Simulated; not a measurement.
**ClH6NSi (built from SMILES N[SiH2]Cl.[H][H]): search for a transition state**

Wanted: the transition state of a four-centre ligand exchange (form Si1–H7, N2–H6 and break Si1–N2, H6–H7). The guess is relaxed with those distances held, a saddle search follows, and vibrations and two downhill relaxations check it.

The runs use an electronic-structure code, Gaussian basis; PBE0-D4, def2-SVP first, then def2-TZVP.

153 further runs of the same task are left out: 1 that didn't finish, 152 set aside as unsound or not needed.

### Step 1. Where the work starts

The guess: 9 atoms, charge 0, spin multiplicity 1.

Atoms are counted from 1 here; the program's logs count them from 0.

Bond lengths: Si1–H3 1.455 Å, Si1–H4 1.474 Å, Si1–Cl5 2.012 Å, N2–H8 1.014 Å, N2–H9 1.013 Å. Angles: H3–Si1–H4 102.9°, H3–Si1–Cl5 116.2°, H4–Si1–Cl5 102.7°, H8–N2–H9 107.1°.

As a file:

```mol
ClH6NSi
  3D, bonds by distance, orders not assigned

  9  5  0  0  0  0  0  0  0  0999 V2000
   -0.5662    0.6701   -0.3166 Si  0  0
    0.4680   -0.8741    0.7069 N   0  0
   -1.5758    0.5999   -1.3621 H   0  0
   -1.3507    1.0431    0.8739 H   0  0
    0.7611    2.1748   -0.4617 Cl  0  0
    0.7954   -0.9692   -0.5957 H   0  0
    0.4896   -0.4600   -1.3804 H   0  0
    1.1119   -0.5943    1.4388 H   0  0
   -0.1333   -1.5902    1.0968 H   0  0
  1  3  8  0
  1  4  8  0
  1  5  8  0
  2  8  8  0
  2  9  8  0
M  END
```

Distances that are to change: Si1–H7 1.88 Å, N2–H6 1.35 Å, Si1–N2 2.12 Å, H6–H7 0.98 Å.

### Step 2. Relaxing the guess with the reacting distances held

hold/in.yaml

```yaml
crystal:
  periodic: [false, false, false]
  atoms:
    - {symbol: Si, position_ang: [-0.566200, 0.670100, -0.316600]}
    - {symbol: N, position_ang: [0.468000, -0.874100, 0.706900]}
    - {symbol: H, position_ang: [-1.575800, 0.599900, -1.362100]}
    - {symbol: H, position_ang: [-1.350700, 1.043100, 0.873900]}
    - {symbol: Cl, position_ang: [0.761100, 2.174800, -0.461700]}
    - {symbol: H, position_ang: [0.795400, -0.969200, -0.595700]}
    - {symbol: H, position_ang: [0.489600, -0.460000, -1.380400]}
    - {symbol: H, position_ang: [1.111900, -0.594300, 1.438800]}
    - {symbol: H, position_ang: [-0.133300, -1.590200, 1.096800]}
basis:
  gaussian: {orbitals: def2-SVP}
hamiltonian: {xc: pbe0, dispersion: d4}
relax: {f_tol: 0.08, max_steps: 120, escape_saddle: false, constraints: [{distance: [0, 6]}, {distance: [1, 5]}, {distance: [0, 1]}, {distance: [5, 6]}]}
```

On the command line:

```sh
$ dft run in.yaml --threads 2 --pin off --events-out ev --progress --plain --max-ram 4352MiB
```

After this run come: Force constants to start from; Saddle search in the small basis; Saddle search in triple zeta; Checking the order of the point; Relaxing after a step of 0.30 Å one way along the mode; Relaxing after a step of 0.30 Å the other way along the mode.

**Question.** What will these runs give? Wanted: imaginary mode; barrier from the start side; barrier from the end side; energy of the step; pairs that change; zero-point energy at the saddle.

As calculated:

| quantity | value |
| --- | --- |
| imaginary mode | 1454i cm⁻¹ |
| barrier from the start side | 200.6 kJ/mol |
| barrier from the end side | 186.2 kJ/mol |
| energy of the step | +14.4 kJ/mol |
| pairs that change | Si1–H7 formed, N2–H6 formed, Si1–N2 broken, H6–H7 broken |
| zero-point energy at the saddle | 1.617 eV |

**Reading.** The point has a single imaginary mode (1454i cm⁻¹), as a transition state must. Going downhill both ways gives the intended start and end. At PBE0-D4/def2-TZVP the electronic barrier is 200.6 kJ/mol, about 81 kT at 298 K, and the step runs 14.4 kJ/mol uphill. The barrier is thin enough for tunnelling; the leading (Wigner) term alone is a factor of 3.1 at 298 K. A step off the saddle overshot and began above it in energy, so the link to its end is likely but not proven. Lower complexes than these ends may exist.

Cost: 160 of the runs behind this (inputs of 2 to 9 atoms) needed 0.1 s to 1.7 min of wall time each (median 2.3 s), on 2 threads of Arm Neoverse V1. Of these: PBE0-D4/def2-SVP (5 runs, 9 atoms), 1.1 to 54 s each; PBE0-D4/def2-TZVP relaxation (4 runs, 2 to 7 atoms), 0.15 to 12 s each; PBE0-D4/def2-TZVP vibrational analysis (7 runs, 2 to 9 atoms), 0.25 to 99 s each; PBE0-D4/def2-TZVP (2 runs, 9 atoms), 44 s to 1.7 min each. The times give a sense of scale, and aren't a controlled comparison. The hosts were shared, so the times are rough. The program was a development build.
